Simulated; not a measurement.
# Mn3GeAs (element-swapped structure): how the settings move a single-point run

Aim: see which settings change the result for Mn3GeAs (element-swapped structure), by how much, and at what cost.

Method: reference: DFT r2SCAN, plane waves, PAW, scalar-relativistic, no spin polarisation.

1 further run of the same task is left out (it didn't finish).

**1. The starting structure**

It takes space group Pm-3m (No. 221, cubic). The conventional cell has a = 4.129 Å, b = 4.129 Å, c = 4.129 Å, α = 90.00°, β = 90.00°, γ = 90.00°. As (site symmetry m-3m) has 12 Mn at 2.92 Å as nearest neighbours. Ge (site symmetry m-3m) has 6 Mn at 2.06 Å as nearest neighbours. Mn (site symmetry 4/mmm) has 2 Ge at 2.06 Å and 4 As at 2.92 Å and 8 Mn at 2.92 Å as nearest neighbours.

Structure file:

```cif
data_structure
_symmetry_space_group_name_H-M 'Pm-3m'
_symmetry_Int_Tables_number 221
_cell_length_a 4.1292
_cell_length_b 4.1292
_cell_length_c 4.1292
_cell_angle_alpha 90.000
_cell_angle_beta 90.000
_cell_angle_gamma 90.000
_cell_volume 70.40
loop_
_atom_site_label
_atom_site_type_symbol
_atom_site_symmetry_multiplicity
_atom_site_Wyckoff_symbol
_atom_site_fract_x
_atom_site_fract_y
_atom_site_fract_z
_atom_site_occupancy
As1 As 1 a 0.00000 0.00000 0.00000 1
Ge1 Ge 1 b 0.50000 0.50000 0.50000 1
Mn1 Mn 3 c 0.00000 0.50000 0.50000 1
```

**2. Baseline**

input.yaml

```yaml
crystal:
  lattice:
    - [4.129195, 0.0, 0.0]
    - [0.0, 4.129195, 0.0]
    - [0.0, 0.0, 4.129195]
  atoms:
    - { symbol: As, position: [0.0, 0.0, 0.0] }
    - { symbol: Ge, position: [0.5, 0.5, 0.5] }
    - { symbol: Mn, position: [0.0, 0.5, 0.5] }
    - { symbol: Mn, position: [0.5, 0.0, 0.5] }
    - { symbol: Mn, position: [0.5, 0.5, 0.0] }
  symmetry: { tolerance: 0.0003 }
kpoints:
  mp_grid: { grid: [4, 4, 4], shift: [0, 0, 0] }
magnetization:
  spin_polarized: false
scf:
  occupations: { method: cold, width: 0.1209 }
hamiltonian:
  pseudopotentials: { kind: paw }
  xc: r2scan
basis:
  ecutwfc: 500
output:
  forces: true
  stress: true
  eigenvalues: true
```

Started as:

```sh
$ dft run input.yaml --threads 1 --pin off --max-ram 2560MiB --backend cpu --events-out ev --progress --plain --runs-dir out
```

Standard output, cut to the lines that bear on the results:

```text
Warning: RAYON_NUM_THREADS=1 ignored (pool sized by the plan → 1); use --threads N
[...]
Pseudopotentials: kind: paw
Pseudopotential: As, paw, valence charge 15, recommended cutoff 500 eV (meta_gga), As.paw
Pseudopotential: Ge, paw, valence charge 14, recommended cutoff 500 eV (meta_gga), Ge.paw
Pseudopotential: Mn, paw, valence charge 15, recommended cutoff 500 eV (meta_gga), Mn.paw
Functional definition: r2SCAN
[...]
Crystal: 5 atoms, lattice volume = 70.404 Å³
Basis set: ecut = 500 eV, 1791 PW (Γ), exchange–correlation on 128×128×128 points (64 copies of the dense FFT grid, shifted against one another)
Bands: 45, of which v1, the nominal top of the filled ones, is band 37 counted from 1 (36 counted from 0)
Symmetry: 48 space group operations
Space group: Pm-3m (ITA 221), of the structure as read, at distance tolerance 1.2e-3 Å
k-points: 10 of 64
[...]
SCF iter   1: F=—  HF=-20870.192831 eV  |F-HF|=—  |Δ(HF+E_count)|=         —  Δρ=6.66e-3  dr2=2.45e-2  dr2_τ=2.30e-1  ethr=1.77e-3  ⟨swp⟩=5.3  Hψ=1471  notcnv=0
[...]
SCF iter  13: F=-20870.426650 eV  HF=-20870.426650 eV  |F-HF|=3.18e-8  |Δ(HF+E_count)|=   6.97e-8  S|Δr|=    0.00e0  Δρ=9.56e-6  dr2=5.15e-8  dr2_τ=6.72e-10  ethr=1.35e-10  ⟨swp⟩=8.1  Hψ=1960  notcnv=0
[...]
SCF converged after 13 iterations
Stability not checked: this state was not tested for a lower state beside it, because cold or Methfessel-Paxton smearing, or corrected tetrahedra, fill the levels in a way that the test cannot read (fill_not_monotonic; see scf.lower_state_search)
Free energy (F): -20870.426650 eV
[...]
E sigma→0 (E₀):  -20870.420713 eV
Entropy (-TS):   -0.017813 eV (-3.563 meV/atom)
Fermi energy:    15.560186 eV
[...]
--- Forces (eV/Å), atoms counted from 1 ---
  atom   1  As    -0.00000000     0.00000000    -0.00000000
  atom   2  Ge    -0.00000000    -0.00000000    -0.00000000
  atom   3  Mn     0.00000000     0.00000000     0.00000000
  atom   4  Mn     0.00000000    -0.00000000    -0.00000000
  atom   5  Mn    -0.00000000     0.00000000     0.00000000
[...]
--- Stress (GPa, compression-positive) ---
       16.798906       0.000000       0.000000
        0.000000      16.798906       0.000000
        0.000000       0.000000      16.798906
  P = ⅓ Tr σ = 16.7989 GPa (167.989 kbar)
--- Band table (eV; the first three rows and the last of 10) ---
[...]
```

It took 7.7 s on 1 thread of Arm Neoverse V1, shared host; peak memory 0.51 GiB.

**3. Changing settings: occupations.method methfessel_paxton, occupations.width 0.025, xc lda**

input.yaml: that of step 2 with these lines changed.

```diff
@@ -17,6 +17,6 @@
 scf:
-  occupations: { method: cold, width: 0.1209 }
+  occupations: { method: methfessel_paxton, width: 0.025 }
 hamiltonian:
   pseudopotentials: { kind: paw }
-  xc: r2scan
+  xc: lda
 basis:
```

Started as:

```sh
$ dft run input.yaml --threads 1 --pin off --max-ram 2560MiB --backend cpu --events-out ev --progress --plain --runs-dir out
```

Standard output, cut to the lines that bear on the results:

```text
Warning: RAYON_NUM_THREADS=1 ignored (pool sized by the plan → 1); use --threads N
[...]
[... 1 set-up line as earlier in the session ...]
Pseudopotential: As, paw, valence charge 15, recommended cutoff 420 eV (normal), As.paw
Pseudopotential: Ge, paw, valence charge 14, recommended cutoff 420 eV (normal), Ge.paw
Pseudopotential: Mn, paw, valence charge 15, recommended cutoff 420 eV (normal), Mn.paw
Functional definition: SPW92
[...]
Crystal: 5 atoms, lattice volume = 70.404 Å³
Basis set: ecut = 500 eV, 1791 PW (Γ)
Bands: 45, of which v1, the nominal top of the filled ones, is band 37 counted from 1 (36 counted from 0)
[... 2 set-up lines as earlier in the session ...]
k-points: 10 of 64
[...]
SCF iter   1: F=—  HF=-20506.243156 eV  |F-HF|=—  |Δ(HF+E_count)|=         —  Δρ=1.18e-2  dr2=3.55e-2  ethr=1.77e-3  ⟨swp⟩=6.1  Hψ=1536  notcnv=0
[...]
Free energy (F): -20506.227442 eV
[...]
E sigma→0 (E₀):  -20506.227561 eV
Entropy (-TS):   0.000474 eV (0.095 meV/atom)
Fermi energy:    15.168771 eV
Step filling:    the computed levels leave a gap of 0.0377 eV = 1.5 smearing widths at the electron count; against every level under it full and every level over it empty, smearing changes F+E_penalty+E_count by +0.626 meV and its σ→0 estimate by +0.507 meV
[...]
--- Forces (eV/Å), atoms counted from 1 ---
  atom   1  As     0.00000000    -0.00000000    -0.00000000
  atom   2  Ge     0.00000000    -0.00000000     0.00000000
  atom   3  Mn     0.00000000     0.00000000    -0.00000000
  atom   4  Mn    -0.00000000    -0.00000000     0.00000000
  atom   5  Mn     0.00000000    -0.00000000    -0.00000000
[...]
--- Stress (GPa, compression-positive) ---
        9.630356      -0.000000       0.000000
        0.000000       9.630356      -0.000000
        0.000000      -0.000000       9.630356
  P = ⅓ Tr σ = 9.6304 GPa (96.304 kbar)
--- Band table (eV; the first three rows and the last of 10) ---
[...]
```

Run time: 3.4 s. Hardware: 1 thread of Arm Neoverse V1, shared host; peak memory 0.37 GiB.

Total energies don't compare across a change of functional; the pressure goes from 16.8 to 9.6 GPa. The smearing changed too. Cost: 8 SCF cycles against 13, 3.4 s against 7.7 s.

**4. Changing settings: eigensolver.kind davidson, ecutwfc 250 eV**

input.yaml: that of step 2 with these lines changed.

```diff
@@ -18,2 +18,3 @@
   occupations: { method: cold, width: 0.1209 }
+  eigensolver: { kind: davidson }
 hamiltonian:
@@ -22,3 +23,3 @@
 basis:
-  ecutwfc: 500
+  ecutwfc: "250 eV"
 output:
```

Started as:

```sh
$ dft run input.yaml --threads 1 --pin off --max-ram 2560MiB --backend cpu --events-out ev --progress --plain --runs-dir out
```

Standard output, cut to the lines that bear on the results:

```text
Warning: basis.ecutwfc = 250 eV is below the records' recommended 500 eV, and the density's cutoff is lower with it unless basis.ecutrho_ratio is high enough to keep the records' density cutoff: compare with a run at a higher cutoff
Warning: RAYON_NUM_THREADS=1 ignored (pool sized by the plan → 1); use --threads N
[...]
[... 5 set-up lines as earlier in the session ...]
[...]
Crystal: 5 atoms, lattice volume = 70.404 Å³
Basis set: ecut = 250 eV, 619 PW (Γ), exchange–correlation on 96×96×96 points (64 copies of the dense FFT grid, shifted against one another)
Bands: 45, of which v1, the nominal top of the filled ones, is band 37 counted from 1 (36 counted from 0)
[... 1 set-up line as earlier in the session ...]
[...]
SCF converged after 13 iterations
Stability not checked: this state was not tested for a lower state beside it, because cold or Methfessel-Paxton smearing, or corrected tetrahedra, fill the levels in a way that the test cannot read (fill_not_monotonic; see scf.lower_state_search)
Free energy (F): -20864.418917 eV
[...]
E sigma→0 (E₀):  -20864.412494 eV
Entropy (-TS):   -0.019268 eV (-3.854 meV/atom)
Fermi energy:    15.464952 eV
[...]
--- Forces (eV/Å), atoms counted from 1 ---
  atom   1  As     0.00000000    -0.00000000    -0.00000000
  atom   2  Ge     0.00000000     0.00000000     0.00000000
  atom   3  Mn     0.00000000    -0.00000000    -0.00000000
  atom   4  Mn     0.00000000    -0.00000000    -0.00000000
  atom   5  Mn     0.00000000    -0.00000000    -0.00000000
[...]
--- Stress (GPa, compression-positive) ---
       17.846824       0.000000       0.000000
        0.000000      17.846824       0.000000
        0.000000       0.000000      17.846824
  P = ⅓ Tr σ = 17.8468 GPa (178.468 kbar)
--- Band table (eV; the first three rows and the last of 10) ---
[...]
```

It took 4.8 s on 1 thread of Arm Neoverse V1, shared host; peak memory 0.36 GiB.

Changing the solver and cutoff moves the energy by +1.20 eV/atom, and the pressure goes from 16.8 to 17.8 GPa. The lower cutoff gives the higher energy: the smaller basis describes the state less well. The log warns that the cutoff is under what these potentials recommend, so the shift is basis error. Cost: 4.8 s against 7.7 s. The variant is not converged in its settings.

**5. Changed: mp_grid.grid [5, 5, 5], accuracy high**

input.yaml: that of step 2 with these lines changed.

```diff
@@ -13,3 +13,3 @@
 kpoints:
-  mp_grid: { grid: [4, 4, 4], shift: [0, 0, 0] }
+  mp_grid: { grid: [5, 5, 5], shift: [0, 0, 0] }
 magnetization:
@@ -27 +27,6 @@
   eigenvalues: true
+  write_density: true
+  write_potential: true
+  elf: true
+  volumetric_format: npy
+accuracy: high
```

Started as:

```sh
$ dft run input.yaml --threads 1 --pin off --max-ram 2560MiB --backend cpu --events-out ev --progress --plain --runs-dir out
```

Standard output, cut to the lines that bear on the results:

```text
Warning: RAYON_NUM_THREADS=1 ignored (pool sized by the plan → 1); use --threads N
[...]
[... 5 set-up lines as earlier in the session ...]
[...]
Crystal: 5 atoms, lattice volume = 70.404 Å³
Basis set: ecut = 500 eV, 1791 PW (Γ), exchange–correlation on 180×180×180 points (125 copies of the dense FFT grid, shifted against one another)
Bands: 45, of which v1, the nominal top of the filled ones, is band 37 counted from 1 (36 counted from 0)
[... 2 set-up lines as earlier in the session ...]
k-points: 10 of 125
[...]
SCF converged after 16 iterations
Stability not checked: this state was not tested for a lower state beside it, because cold or Methfessel-Paxton smearing, or corrected tetrahedra, fill the levels in a way that the test cannot read (fill_not_monotonic; see scf.lower_state_search)
Free energy (F): -20870.437596 eV
[...]
E sigma→0 (E₀):  -20870.431088 eV
Entropy (-TS):   -0.019524 eV (-3.905 meV/atom)
Fermi energy:    15.543506 eV
[...]
--- Forces (eV/Å), atoms counted from 1 ---
  atom   1  As    -0.00000000     0.00000000     0.00000000
  atom   2  Ge     0.00000000     0.00000000    -0.00000000
  atom   3  Mn     0.00000000     0.00000000     0.00000000
  atom   4  Mn    -0.00000000    -0.00000000     0.00000000
  atom   5  Mn     0.00000000     0.00000000     0.00000000
[...]
--- Stress (GPa, compression-positive) ---
       16.583856      -0.000000       0.000000
        0.000000      16.583856      -0.000000
        0.000000      -0.000000      16.583856
  P = ⅓ Tr σ = 16.5839 GPa (165.839 kbar)
--- Band table (eV; the first three rows and the last of 10) ---
[...]
```

Wall time 12 s (1 thread of Arm Neoverse V1, shared host); peak memory 0.73 GiB.

Changing the k-point mesh and accuracy level moves the energy by -2.2 meV/atom.

**6. Comparison**

```tsv
run	ending	energy change	pressure (GPa)	gap (eV)	force (eV/Å)	cycles	time
reference	converged	0	16.8	0.00	0.00	13	7.7 s
1: occupations.method methfessel_paxton, occupations.width 0.025, xc lda	converged	not comparable	9.6	0.00	0.00	8	3.4 s
2: eigensolver.kind davidson, ecutwfc 250 eV	converged	+1.20 eV/atom	17.8	0.00	0.00	13	4.8 s
3: mp_grid.grid [5, 5, 5], accuracy high	converged	-2.2 meV/atom	16.6	0.00	0.00	16	12 s
```

Times don't compare one to one where runs were asked for different outputs or read a saved state (see the inputs); cycles may leave out searches for a lower state.

Residual by cycle in the longest SCF loop of each run; runs are numbered as in the table. The quantity is the density residual dr2, in eV.

```tsv
cycle	reference	run 1	run 2	run 3
1	0.0245	0.0355	0.163	0.0377
2	0.0411	0.0131	0.893	0.0566
4	0.00199	1.1e-4	0.00761	0.00207
5	0.00157	1.7e-5	0.00455	0.00197
6	4.1e-4	8.5e-7	3.4e-4	1.1e-4
8	1.3e-4	8.3e-9	9.8e-5	1.2e-5
9	5.6e-5	-	9.4e-5	1.3e-5
11	1.2e-6	-	6.6e-6	1.8e-7
12	1.8e-7	-	3.3e-6	1.7e-8
13	5.1e-8	-	4.6e-8	2.1e-8
15	-	-	-	1.8e-10
16	-	-	-	1.2e-11
```

What this shows: Of the converged runs whose energies compare with the reference's, «eigensolver.kind davidson, ecutwfc 250 eV» moves the energy most (+1.20 eV/atom) and «mp_grid.grid [5, 5, 5], accuracy high» least (-2.2 meV/atom). Run 2 ran under the cutoff that the potentials recommend, as the log warns, so basis error is mixed into its values. The structure is not at rest: the sound run finds 17 GPa, so these are no properties of the relaxed crystal. The reference has no spin polarisation; with Mn present, a magnetic state may lie lower.

Caveats on the reference run: its mesh is coarse for a cell with so small a gap or none; the structure is made up and not relaxed.
